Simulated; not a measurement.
**C4H7F3O2: geometry at several levels**

Aim: geometry at several levels, for C4H7F3O2, with the cost of each level.

Computed with an electronic-structure code (the levels named in each step, unless a step's input says otherwise).

## (1) Starting point

Bond lengths (14 of 15 bonds, heavy atoms first): C1–C2 1.461 Å, C1–O3 1.401 Å, C2–O3 1.402 Å, O4–C5 1.387 Å, C5–C6 1.534 Å, C6–F7 1.344 Å, C6–F8 1.337 Å, C6–F9 1.343 Å, C1–H10 1.083 Å, C1–H11 1.083 Å, C2–H12 1.083 Å, C2–H13 1.083 Å, O4–H14 0.979 Å, C5–H15 1.094 Å. Angles (14 of 26 angles, heavy atoms first): C1–C2–O3 58.6°, C2–C1–O3 58.6°, C1–O3–C2 62.8°, O4–C5–C6 112.3°, C5–C6–F7 112.2°, C5–C6–F8 113.1°, C5–C6–F9 111.3°, F7–C6–F8 106.5°, F7–C6–F9 106.6°, F8–C6–F9 106.8°, C1–C2–H12 119.5°, C1–C2–H13 119.7°, O3–C2–H12 115.2°, O3–C2–H13 115.5°.

Structure file:

```xyz
16

C    -0.4261   -3.3631    0.6002
C    -0.4505   -2.7763   -0.7375
O    -1.0819   -2.1516    0.3466
O    -0.1361    0.1224    1.6845
C    -0.5010    1.2458    0.9577
C     0.3502    1.4229   -0.3060
F     0.2945    0.3476   -1.1098
F     1.6440    1.6321   -0.0422
F    -0.0710    2.4688   -1.0362
H     0.4725   -3.2889    1.2007
H    -1.0734   -4.2014    0.8264
H    -1.1179   -3.1846   -1.4866
H     0.4283   -2.2721   -1.1189
H    -0.4490   -0.6840    1.2268
H    -0.3305    2.1235    1.5887
H    -1.5517    1.2255    0.6380
```

## (2) A rough first relaxation, PBE-D4/def2-SVP

This run stands in another session on the same molecule. It ended at:

```xyz
16

C    -0.1006   -2.9264    0.5989
C    -0.4243   -2.7013   -0.8200
O    -1.3431   -2.3077    0.2135
O    -0.7567   -0.0575    1.6329
C    -0.5331    1.1741    1.0223
C     0.3225    1.0817   -0.2376
F    -0.3497    0.4478   -1.2434
F     1.4639    0.3845   -0.0329
F     0.6559    2.3107   -0.6907
H     0.6056   -2.2442    1.1055
H    -0.1989   -3.9379    1.0336
H    -0.7692   -3.5477   -1.4420
H     0.0619   -1.8732   -1.3633
H    -1.1871   -0.6824    0.9944
H     0.0163    1.8250    1.7348
H    -1.4631    1.7215    0.7263
```

## (3) Relaxation, HF/STO-3G

The input, input.yaml:

```yaml
crystal:
  periodic: [false, false, false]
  atoms:
    - { symbol: C, position_ang: [-0.10061775, -2.92644444, 0.59891021] }
    - { symbol: C, position_ang: [-0.42434595, -2.70129253, -0.81997274] }
    - { symbol: O, position_ang: [-1.34311621, -2.30768902, 0.21349391] }
    - { symbol: O, position_ang: [-0.75667047, -0.05754483, 1.63286769] }
    - { symbol: C, position_ang: [-0.53314183, 1.17406739, 1.02228049] }
    - { symbol: C, position_ang: [0.32247622, 1.08174334, -0.23760709] }
    - { symbol: F, position_ang: [-0.34967745, 0.44776025, -1.24337608] }
    - { symbol: F, position_ang: [1.4639352, 0.38450445, -0.03285087] }
    - { symbol: F, position_ang: [0.65588284, 2.31066196, -0.6906698] }
    - { symbol: H, position_ang: [0.60557125, -2.24424328, 1.10548463] }
    - { symbol: H, position_ang: [-0.19885498, -3.93793957, 1.03364407] }
    - { symbol: H, position_ang: [-0.76915363, -3.54770617, -1.44201339] }
    - { symbol: H, position_ang: [0.06192419, -1.87316086, -1.36333225] }
    - { symbol: H, position_ang: [-1.18706742, -0.68241485, 0.99438457] }
    - { symbol: H, position_ang: [0.0162593, 1.82498438, 1.73478021] }
    - { symbol: H, position_ang: [-1.46314333, 1.72154378, 0.72628643] }
basis:
  gaussian: { orbitals: STO-3G }
hamiltonian:
  xc: hf
relax:
  f_tol: 0.004
  max_steps: 150
```

Started as:

```bash
$ dft run input.yaml --threads 4 --pin off --max-ram 10240MiB --backend cpu --events-out ev --progress --plain --runs-dir out
```

Output:

```text
Warning: RAYON_NUM_THREADS=4 ignored (pool sized by the plan → 4); use --threads N
The last accepted step is kept in <dir> (removed where the run ends without a failure and the disk answers)
Engine: dft, x86_64-unknown-linux-gnu
Functional definition: HF
  exchange = exact_x
  correlation = 0
825 factors; integrals over basis functions are off by at most 1.1e-5 eV
mean field evaluation 1: about -16194.0732 eV, gradient 4.9e1 eV
mean field evaluation 2: about -16194.4494 eV, gradient 4.9e1 eV
mean field evaluation 4: about -16202.7378 eV, gradient 3.0e0 eV
mean field evaluation 8: about -16202.7839 eV, gradient 1.2e-4 eV
mean field -16202.78393559 eV, -595.4413269917 hartree, gradient 2.6e-5 eV, S^2 0.000000; 0 other end points of the search recorded, 0 dependent functions left out
the calculation of the forces begins
reference -16202.78393559 eV, -595.4413269917 hartree; 37, 37 occupied and 15, 15 virtual orbitals, 825 factors
relax step   1: F+E_penalty+E_count = -16202.78393559 eV  Δ(F+E_penalty+E_count) = +0.000e0 eV  max|allowed force component| = 2.099e0 eV/Å  Δτ_max = 0.0000 Å  (26 SCF iters, accepted)
these checks for a lower state are left out or cut short: starts, cluster_reference, orbital_swaps, neighbouring_geometries, increment
825 factors; integrals over basis functions are off by at most 1.3e-5 eV
mean field evaluation 16: about -16202.9811 eV, gradient 5.1e-4 eV
mean field -16202.98108733 eV, -595.4485721844 hartree, gradient 9.1e-6 eV, S^2 0.000000; 0 other end points of the search recorded, 0 dependent functions left out
the calculation of the forces begins
reference -16202.98108733 eV, -595.4485721844 hartree; 37, 37 occupied and 15, 15 virtual orbitals, 825 factors
relax step   2: F+E_penalty+E_count = -16202.98108733 eV  Δ(F+E_penalty+E_count) = -1.972e-1 eV  max|allowed force component| = 5.571e-1 eV/Å  Δτ_max = 0.1946 Å  (32 SCF iters, accepted)
these checks for a lower state are left out or cut short: starts, cluster_reference, orbital_swaps, neighbouring_geometries, increment
825 factors; integrals over basis functions are off by at most 1.4e-5 eV
mean field -16203.00549365 eV, -595.4494691000 hartree, gradient 1.0e-5 eV, S^2 0.000000; 0 other end points of the search recorded, 0 dependent functions left out
the calculation of the forces begins
reference -16203.00549365 eV, -595.4494691000 hartree; 37, 37 occupied and 15, 15 virtual orbitals, 825 factors
relax step   3: F+E_penalty+E_count = -16203.00549365 eV  Δ(F+E_penalty+E_count) = -2.441e-2 eV  max|allowed force component| = 1.369e-1 eV/Å  Δτ_max = 0.0912 Å  (25 SCF iters, accepted)
[... from here on, the SCF cycles and remarks between the steps are left out ...]
relax step   4: F+E_penalty+E_count = -16203.01581033 eV  Δ(F+E_penalty+E_count) = -1.032e-2 eV  max|allowed force component| = 1.245e-1 eV/Å  Δτ_max = 0.1059 Å  (33 SCF iters, accepted)
relax step   5: F+E_penalty+E_count = -16203.01933249 eV  Δ(F+E_penalty+E_count) = -3.522e-3 eV  max|allowed force component| = 3.208e-1 eV/Å  Δτ_max = 0.1850 Å  (31 SCF iters, accepted)
relax step   6: F+E_penalty+E_count = -16203.03209174 eV  Δ(F+E_penalty+E_count) = -1.276e-2 eV  max|allowed force component| = 1.108e-1 eV/Å  Δτ_max = 0.0362 Å  (25 SCF iters, accepted)
relax step   7: F+E_penalty+E_count = -16203.04028560 eV  Δ(F+E_penalty+E_count) = -8.194e-3 eV  max|allowed force component| = 1.682e-1 eV/Å  Δτ_max = 0.1714 Å  (31 SCF iters, accepted)
relax step   8: F+E_penalty+E_count = -16203.04381423 eV  Δ(F+E_penalty+E_count) = -3.529e-3 eV  max|allowed force component| = 4.921e-1 eV/Å  Δτ_max = 0.1764 Å  (30 SCF iters, accepted)
relax step   9: F+E_penalty+E_count = -16203.05096878 eV  Δ(F+E_penalty+E_count) = -7.155e-3 eV  max|allowed force component| = 1.774e-1 eV/Å  Δτ_max = 0.0324 Å  (25 SCF iters, accepted)
relax step  10: F+E_penalty+E_count = -16203.05486100 eV  Δ(F+E_penalty+E_count) = -3.892e-3 eV  max|allowed force component| = 9.664e-2 eV/Å  Δτ_max = 0.0879 Å  (32 SCF iters, accepted)
relax step  11: F+E_penalty+E_count = -16203.05456951 eV  Δ(F+E_penalty+E_count) = +2.915e-4 eV  max|allowed force component| = 3.172e-1 eV/Å  Δτ_max = 0.1666 Å  (31 SCF iters, rejected (line search))
relax step  12: F+E_penalty+E_count = -16203.05449574 eV  Δ(F+E_penalty+E_count) = +3.653e-4 eV  max|allowed force component| = 1.831e-1 eV/Å  Δτ_max = 0.0699 Å  (31 SCF iters, rejected (line search))
relax step  13: F+E_penalty+E_count = -16203.05636825 eV  Δ(F+E_penalty+E_count) = -1.507e-3 eV  max|allowed force component| = 1.524e-2 eV/Å  Δτ_max = 0.0340 Å  (25 SCF iters, accepted)
relax step  14: F+E_penalty+E_count = -16203.05921817 eV  Δ(F+E_penalty+E_count) = -2.850e-3 eV  max|allowed force component| = 9.885e-2 eV/Å  Δτ_max = 0.0973 Å  (32 SCF iters, accepted)
relax step  15: F+E_penalty+E_count = -16203.06005533 eV  Δ(F+E_penalty+E_count) = -8.372e-4 eV  max|allowed force component| = 3.546e-1 eV/Å  Δτ_max = 0.1462 Å  (30 SCF iters, accepted)
relax step  16: F+E_penalty+E_count = -16203.06335802 eV  Δ(F+E_penalty+E_count) = -3.303e-3 eV  max|allowed force component| = 8.523e-2 eV/Å  Δτ_max = 0.0091 Å  (27 SCF iters, accepted)
relax step  17: F+E_penalty+E_count = -16203.06531960 eV  Δ(F+E_penalty+E_count) = -1.962e-3 eV  max|allowed force component| = 6.749e-2 eV/Å  Δτ_max = 0.0666 Å  (25 SCF iters, accepted)
relax step  18: F+E_penalty+E_count = -16203.06190420 eV  Δ(F+E_penalty+E_count) = +3.415e-3 eV  max|allowed force component| = 4.937e-1 eV/Å  Δτ_max = 0.1951 Å  (30 SCF iters, rejected (line search))
relax step  19: F+E_penalty+E_count = -16203.06508858 eV  Δ(F+E_penalty+E_count) = +2.310e-4 eV  max|allowed force component| = 9.515e-2 eV/Å  Δτ_max = 0.0264 Å  (25 SCF iters, rejected (line search))
relax step  20: F+E_penalty+E_count = -16203.06577797 eV  Δ(F+E_penalty+E_count) = -4.584e-4 eV  max|allowed force component| = 1.209e-2 eV/Å  Δτ_max = 0.0129 Å  (26 SCF iters, accepted)
relax step  21: F+E_penalty+E_count = -16203.06788325 eV  Δ(F+E_penalty+E_count) = -2.105e-3 eV  max|allowed force component| = 9.351e-2 eV/Å  Δτ_max = 0.0968 Å  (31 SCF iters, accepted)
relax step  22: F+E_penalty+E_count = -16203.06619907 eV  Δ(F+E_penalty+E_count) = +1.684e-3 eV  max|allowed force component| = 4.015e-1 eV/Å  Δτ_max = 0.1356 Å  (30 SCF iters, rejected (line search))
relax step  23: F+E_penalty+E_count = -16203.06391771 eV  Δ(F+E_penalty+E_count) = +3.966e-3 eV  max|allowed force component| = 3.029e-1 eV/Å  Δτ_max = 0.0561 Å  (25 SCF iters, rejected (line search))
relax step  24: F+E_penalty+E_count = -16203.06879125 eV  Δ(F+E_penalty+E_count) = -9.080e-4 eV  max|allowed force component| = 1.487e-2 eV/Å  Δτ_max = 0.0276 Å  (25 SCF iters, accepted)
relax step  25: F+E_penalty+E_count = -16203.07023142 eV  Δ(F+E_penalty+E_count) = -1.440e-3 eV  max|allowed force component| = 3.581e-2 eV/Å  Δτ_max = 0.0733 Å  (25 SCF iters, accepted)
relax step  26: F+E_penalty+E_count = -16203.07005527 eV  Δ(F+E_penalty+E_count) = +1.762e-4 eV  max|allowed force component| = 2.103e-1 eV/Å  Δτ_max = 0.1113 Å  (30 SCF iters, rejected (line search))
relax step  27: F+E_penalty+E_count = -16203.07131815 eV  Δ(F+E_penalty+E_count) = -1.087e-3 eV  max|allowed force component| = 3.616e-2 eV/Å  Δτ_max = 0.0542 Å  (25 SCF iters, accepted)
relax step  28: F+E_penalty+E_count = -16203.07212362 eV  Δ(F+E_penalty+E_count) = -8.055e-4 eV  max|allowed force component| = 5.430e-2 eV/Å  Δτ_max = 0.0543 Å  (25 SCF iters, accepted)
relax step  29: F+E_penalty+E_count = -16203.07242406 eV  Δ(F+E_penalty+E_count) = -3.004e-4 eV  max|allowed force component| = 1.020e-1 eV/Å  Δτ_max = 0.0769 Å  (25 SCF iters, accepted)
relax step  30: F+E_penalty+E_count = -16203.07311222 eV  Δ(F+E_penalty+E_count) = -6.882e-4 eV  max|allowed force component| = 6.587e-2 eV/Å  Δτ_max = 0.0083 Å  (25 SCF iters, accepted)
relax step  31: F+E_penalty+E_count = -16203.07372665 eV  Δ(F+E_penalty+E_count) = -6.144e-4 eV  max|allowed force component| = 1.637e-2 eV/Å  Δτ_max = 0.0370 Å  (24 SCF iters, accepted)
relax step  32: F+E_penalty+E_count = -16203.07423667 eV  Δ(F+E_penalty+E_count) = -5.100e-4 eV  max|allowed force component| = 4.292e-2 eV/Å  Δτ_max = 0.0781 Å  (25 SCF iters, accepted)
relax step  33: F+E_penalty+E_count = -16203.07442234 eV  Δ(F+E_penalty+E_count) = -1.857e-4 eV  max|allowed force component| = 4.312e-2 eV/Å  Δτ_max = 0.0476 Å  (25 SCF iters, accepted)
relax step  34: F+E_penalty+E_count = -16203.07458318 eV  Δ(F+E_penalty+E_count) = -1.608e-4 eV  max|allowed force component| = 1.826e-2 eV/Å  Δτ_max = 0.0108 Å  (25 SCF iters, accepted)
relax step  35: F+E_penalty+E_count = -16203.07470041 eV  Δ(F+E_penalty+E_count) = -1.172e-4 eV  max|allowed force component| = 6.730e-3 eV/Å  Δτ_max = 0.0221 Å  (25 SCF iters, accepted)
relax step  36: F+E_penalty+E_count = -16203.07476339 eV  Δ(F+E_penalty+E_count) = -6.297e-5 eV  max|allowed force component| = 4.720e-3 eV/Å  Δτ_max = 0.0271 Å  (24 SCF iters, accepted)
relax step  37: F+E_penalty+E_count = -16203.07478141 eV  Δ(F+E_penalty+E_count) = -1.803e-5 eV  max|allowed force component| = 4.907e-3 eV/Å  Δτ_max = 0.0190 Å  (25 SCF iters, accepted)
relax step  38: F+E_penalty+E_count = -16203.07478773 eV  Δ(F+E_penalty+E_count) = -6.320e-6 eV  max|allowed force component| = 2.206e-3 eV/Å  Δτ_max = 0.0018 Å  (26 SCF iters, accepted)
relax step  39: F+E_penalty+E_count = -16203.07479447 eV  Δ(F+E_penalty+E_count) = -6.740e-6 eV  max|allowed force component| = 2.756e-3 eV/Å  Δτ_max = 0.0044 Å  (26 SCF iters, accepted)
relax step  40: F+E_penalty+E_count = -16203.07480108 eV  Δ(F+E_penalty+E_count) = -6.604e-6 eV  max|allowed force component| = 3.121e-3 eV/Å  Δτ_max = 0.0073 Å  (25 SCF iters, accepted)
these checks for a lower state are left out or cut short: starts, cluster_reference, orbital_swaps, neighbouring_geometries, increment
825 factors; integrals over basis functions are off by at most 1.9e-5 eV
mean field evaluation 224: about -16203.0748 eV, gradient 6.2e-4 eV
mean field -16203.07480464 eV, -595.4520162318 hartree, gradient 1.2e-5 eV, S^2 0.000000; 0 other end points of the search recorded, 0 dependent functions left out
the calculation of the forces begins
reference -16203.07480464 eV, -595.4520162318 hartree; 37, 37 occupied and 15, 15 virtual orbitals, 825 factors
relax step  41: F+E_penalty+E_count = -16203.07480464 eV  Δ(F+E_penalty+E_count) = -3.559e-6 eV  max|allowed force component| = 1.920e-3 eV/Å  Δτ_max = 0.0068 Å  (25 SCF iters, accepted)
825 factors; integrals over basis functions are off by at most 1.9e-5 eV
mean field -16203.07480464 eV, -595.4520162318 hartree, gradient 1.1e-5 eV, S^2 0.000000; 1 other end points of the search recorded, 0 dependent functions left out
the calculation of the forces begins
reference -16203.07480464 eV, -595.4520162318 hartree; 37, 37 occupied and 15, 15 virtual orbitals, 825 factors
Total energy: -16203.07480464 eV, -595.4520162318 hartree
Atom 0 at    -0.658002    -3.369124     0.596463 Å, force    -0.001592    -0.000378     0.001022 eV/Å
Atom 1 at    -0.156983    -2.806478    -0.681175 Å, force     0.001920    -0.000644     0.000092 eV/Å
Atom 2 at    -0.982438    -2.030203     0.197650 Å, force    -0.000740    -0.000251    -0.000946 eV/Å
Atom 3 at     0.117785     0.029493     1.627336 Å, force     0.000513    -0.000158     0.000602 eV/Å
Atom 4 at    -0.415376     1.217541     1.051070 Å, force    -0.000371    -0.000987    -0.001105 eV/Å
Atom 5 at     0.167040     1.496094    -0.394232 Å, force     0.000836     0.000734    -0.000697 eV/Å
Atom 6 at    -0.000229     0.399630    -1.207330 Å, force    -0.000109     0.000599     0.000830 eV/Å
Atom 7 at     1.509352     1.781041    -0.352978 Å, force    -0.000513    -0.000036    -0.000185 eV/Å
Atom 8 at    -0.470655     2.559087    -0.986844 Å, force     0.000330    -0.000528     0.000101 eV/Å
Atom 9 at     0.021335    -3.470161     1.440163 Å, force     0.001018    -0.001024     0.000130 eV/Å
Atom 10 at    -1.476896    -4.084896     0.583387 Å, force    -0.000739     0.000601     0.000613 eV/Å
Atom 11 at    -0.613553    -3.114450    -1.619188 Å, force    -0.000236     0.000192    -0.000605 eV/Å
Atom 12 at     0.884276    -2.501417    -0.760617 Å, force     0.000210     0.001124    -0.000628 eV/Å
Atom 13 at    -0.279150    -0.706442     1.092542 Å, force     0.000071     0.000354     0.000237 eV/Å
Atom 14 at    -0.137844     2.065520     1.683491 Å, force     0.000265     0.000539     0.000194 eV/Å
Atom 15 at    -1.508403     1.201594     0.962572 Å, force    -0.000863    -0.000138     0.000344 eV/Å
Dipole moment:    -0.176490    -0.529179    -0.066318 e Å
```

Wall time 72 s (4 threads of Intel Xeon at 2.50GHz (Skylake/Cascade Lake), shared host); peak memory 0.14 GiB.

Relaxation path:

```csv
step,E - E(step 1) (eV),largest force component (eV/Å)
1,0.0000,2.0989
2,-0.1972,0.5571
3,-0.2216,0.1369
4,-0.2319,0.1245
5,-0.2354,0.3208
6,-0.2482,0.1108
7,-0.2563,0.1682
8,-0.2599,0.4921
9,-0.2670,0.1774
10,-0.2709,0.0966
11,-0.2706,0.3172
12,-0.2706,0.1831
13,-0.2724,0.0152
14,-0.2753,0.0988
15,-0.2761,0.3546
16,-0.2794,0.0852
17,-0.2814,0.0675
18,-0.2780,0.4937
19,-0.2812,0.0952
20,-0.2818,0.0121
21,-0.2839,0.0935
22,-0.2823,0.4015
23,-0.2800,0.3029
24,-0.2849,0.0149
25,-0.2863,0.0358
26,-0.2861,0.2103
27,-0.2874,0.0362
28,-0.2882,0.0543
29,-0.2885,0.1020
30,-0.2892,0.0659
31,-0.2898,0.0164
32,-0.2903,0.0429
33,-0.2905,0.0431
34,-0.2906,0.0183
35,-0.2908,0.0067
36,-0.2908,0.0047
37,-0.2908,0.0049
38,-0.2909,0.0022
39,-0.2909,0.0028
40,-0.2909,0.0031
41,-0.2909,0.0019
```

Step 1 is the start. Steps 11, 12, 18, 19, 22, 23, 26 were tried and not accepted.

Before: Bond lengths (14 of 15 bonds, heavy atoms first): C1–C2 1.473 Å, C1–O3 1.441 Å, C2–O3 1.438 Å, O4–C5 1.393 Å, C5–C6 1.526 Å, C6–F7 1.366 Å, C6–F8 1.353 Å, C6–F9 1.352 Å, C1–H10 1.105 Å, C1–H11 1.105 Å, C2–H12 1.106 Å, C2–H13 1.103 Å, O4–H14 0.992 Å, C5–H15 1.110 Å. Angles (14 of 26 angles, heavy atoms first): C1–C2–O3 59.3°, C2–C1–O3 59.1°, C1–O3–C2 61.5°, O4–C5–C6 113.5°, C5–C6–F7 111.1°, C5–C6–F8 112.3°, C5–C6–F9 111.1°, F7–C6–F8 106.7°, F7–C6–F9 107.3°, F8–C6–F9 108.1°, C1–C2–H12 119.6°, C1–C2–H13 119.5°, O3–C2–H12 114.5°, O3–C2–H13 115.5°.

After: Bond lengths (14 of 15 bonds, heavy atoms first): C1–C2 1.483 Å, C1–O3 1.434 Å, C2–O3 1.434 Å, O4–C5 1.424 Å, C5–C6 1.583 Å, C6–F7 1.375 Å, C6–F8 1.373 Å, C6–F9 1.374 Å, C1–H10 1.088 Å, C1–H11 1.088 Å, C2–H12 1.088 Å, C2–H13 1.088 Å, O4–H14 0.993 Å, C5–H15 1.094 Å. Angles (14 of 26 angles, heavy atoms first): C1–C2–O3 58.9°, C2–C1–O3 58.9°, C1–O3–C2 62.3°, O4–C5–C6 112.2°, C5–C6–F7 110.8°, C5–C6–F8 111.6°, C5–C6–F9 111.1°, F7–C6–F8 107.6°, F7–C6–F9 107.8°, F8–C6–F9 107.8°, C1–C2–H12 119.6°, C1–C2–H13 119.5°, O3–C2–H12 116.1°, O3–C2–H13 116.4°.

## (4) Relaxation, HF/6-31G*

input.yaml: that of step 3 with these lines changed.

```diff
@@ -20,3 +20,3 @@
 basis:
-  gaussian: { orbitals: STO-3G }
+  gaussian: { orbitals: "6-31G*" }
 hamiltonian:
```

Started as:

```bash
$ dft run input.yaml --threads 4 --pin off --max-ram 10240MiB --backend cpu --events-out ev --progress --plain --runs-dir out
```

Output, shortened:

```text
Warning: RAYON_NUM_THREADS=4 ignored (pool sized by the plan → 4); use --threads N
[...]
Functional definition: HF
[...]
1584 factors; integrals over basis functions are off by at most 3.3e-4 eV
[...]
mean field -16422.86315750 eV, -603.5290892216 hartree, gradient 1.9e-5 eV, S^2 0.000000; 0 other end points of the search recorded, 0 dependent functions left out
[...]
reference -16422.86315750 eV, -603.5290892216 hartree; 37, 37 occupied and 112, 112 virtual orbitals, 1584 factors
relax step   1: F+E_penalty+E_count = -16422.86315750 eV  Δ(F+E_penalty+E_count) = +0.000e0 eV  max|allowed force component| = 1.659e0 eV/Å  Δτ_max = 0.0000 Å  (34 SCF iters, accepted)
[...]
relax step   7: F+E_penalty+E_count = -16423.19333532 eV  Δ(F+E_penalty+E_count) = -3.209e-3 eV  max|allowed force component| = 2.217e-1 eV/Å  Δτ_max = 0.0830 Å  (32 SCF iters, accepted)
[...]
Atom 6 at     0.167094     0.480651    -1.157146 Å, force     0.000032     0.000786     0.001099 eV/Å
Atom 7 at     1.620960     1.571287    -0.042879 Å, force    -0.002526     0.000144    -0.000547 eV/Å
Atom 8 at    -0.045161     2.593016    -0.903055 Å, force     0.000764    -0.001010     0.000722 eV/Å
Atom 9 at     0.443775    -3.268820     1.230601 Å, force    -0.001501     0.000005    -0.001151 eV/Å
Atom 10 at    -0.975952    -4.309000     0.766909 Å, force     0.000857     0.001389    -0.000292 eV/Å
Atom 11 at    -1.001473    -3.246843    -1.524012 Å, force     0.000829     0.000560     0.001145 eV/Å
Atom 12 at     0.416731    -2.206500    -1.057400 Å, force    -0.001387    -0.000846     0.000830 eV/Å
Atom 13 at    -0.537488    -0.656021     1.185428 Å, force    -0.000058     0.000115     0.000425 eV/Å
Atom 14 at    -0.295434     2.095120     1.620636 Å, force    -0.000065    -0.000126    -0.000162 eV/Å
Atom 15 at    -1.533861     1.279036     0.676197 Å, force     0.000692    -0.000181     0.000160 eV/Å
Dipole moment:    -0.158297    -0.581965    -0.117109 e Å
```

Run time: 1.9 min. Hardware: 4 threads of Intel Xeon at 2.50GHz (Skylake/Cascade Lake), shared host; peak memory 0.45 GiB.

Relaxation path:

| step | E - E(step 1) (eV) | largest force component (eV/Å) |
| --- | --- | --- |
| 1 | 0.0000 | 1.6589 |
| 2 | -0.2740 | 0.8237 |
| 3 | -0.3113 | 0.5055 |
| 4 | -0.3180 | 0.2695 |
| 5 | -0.3241 | 0.0963 |
| 6 | -0.3270 | 0.1794 |
| 7 | -0.3302 | 0.2217 |
| 8 | -0.3344 | 0.3525 |
| 9 | -0.3383 | 0.3032 |
| 10 | -0.3426 | 0.2894 |
| 11 | -0.3450 | 0.2913 |
| 12 | -0.3474 | 0.2085 |
| 13 | -0.3499 | 0.0433 |
| 14 | -0.3511 | 0.0790 |
| 15 | -0.3517 | 0.0448 |
| 16 | -0.3522 | 0.0343 |
| 17 | -0.3526 | 0.0227 |
| 18 | -0.3528 | 0.0352 |
| 19 | -0.3529 | 0.0254 |
| 20 | -0.3531 | 0.0204 |
| 21 | -0.3532 | 0.0162 |
| 22 | -0.3532 | 0.0132 |
| 23 | -0.3533 | 0.0092 |
| 24 | -0.3533 | 0.0048 |
| 25 | -0.3533 | 0.0035 |
| 26 | -0.3533 | 0.0025 |

Step 1 is the start.

Before: Bond lengths (14 of 15 bonds, heavy atoms first): C1–C2 1.473 Å, C1–O3 1.441 Å, C2–O3 1.438 Å, O4–C5 1.393 Å, C5–C6 1.526 Å, C6–F7 1.366 Å, C6–F8 1.353 Å, C6–F9 1.352 Å, C1–H10 1.105 Å, C1–H11 1.105 Å, C2–H12 1.106 Å, C2–H13 1.103 Å, O4–H14 0.992 Å, C5–H15 1.110 Å. Angles (14 of 26 angles, heavy atoms first): C1–C2–O3 59.3°, C2–C1–O3 59.1°, C1–O3–C2 61.5°, O4–C5–C6 113.5°, C5–C6–F7 111.1°, C5–C6–F8 112.3°, C5–C6–F9 111.1°, F7–C6–F8 106.7°, F7–C6–F9 107.3°, F8–C6–F9 108.1°, C1–C2–H12 119.6°, C1–C2–H13 119.5°, O3–C2–H12 114.5°, O3–C2–H13 115.5°.

After: Bond lengths (14 of 15 bonds, heavy atoms first): C1–C2 1.451 Å, C1–O3 1.409 Å, C2–O3 1.410 Å, O4–C5 1.382 Å, C5–C6 1.510 Å, C6–F7 1.329 Å, C6–F8 1.319 Å, C6–F9 1.326 Å, C1–H10 1.076 Å, C1–H11 1.076 Å, C2–H12 1.076 Å, C2–H13 1.075 Å, O4–H14 0.954 Å, C5–H15 1.081 Å. Angles (14 of 26 angles, heavy atoms first): C1–C2–O3 59.0°, C2–C1–O3 59.0°, C1–O3–C2 62.0°, O4–C5–C6 111.4°, C5–C6–F7 111.5°, C5–C6–F8 112.4°, C5–C6–F9 110.5°, F7–C6–F8 107.2°, F7–C6–F9 107.3°, F8–C6–F9 107.7°, C1–C2–H12 119.9°, C1–C2–H13 120.0°, O3–C2–H12 114.5°, O3–C2–H13 114.9°.

[end of part 1 of 2]
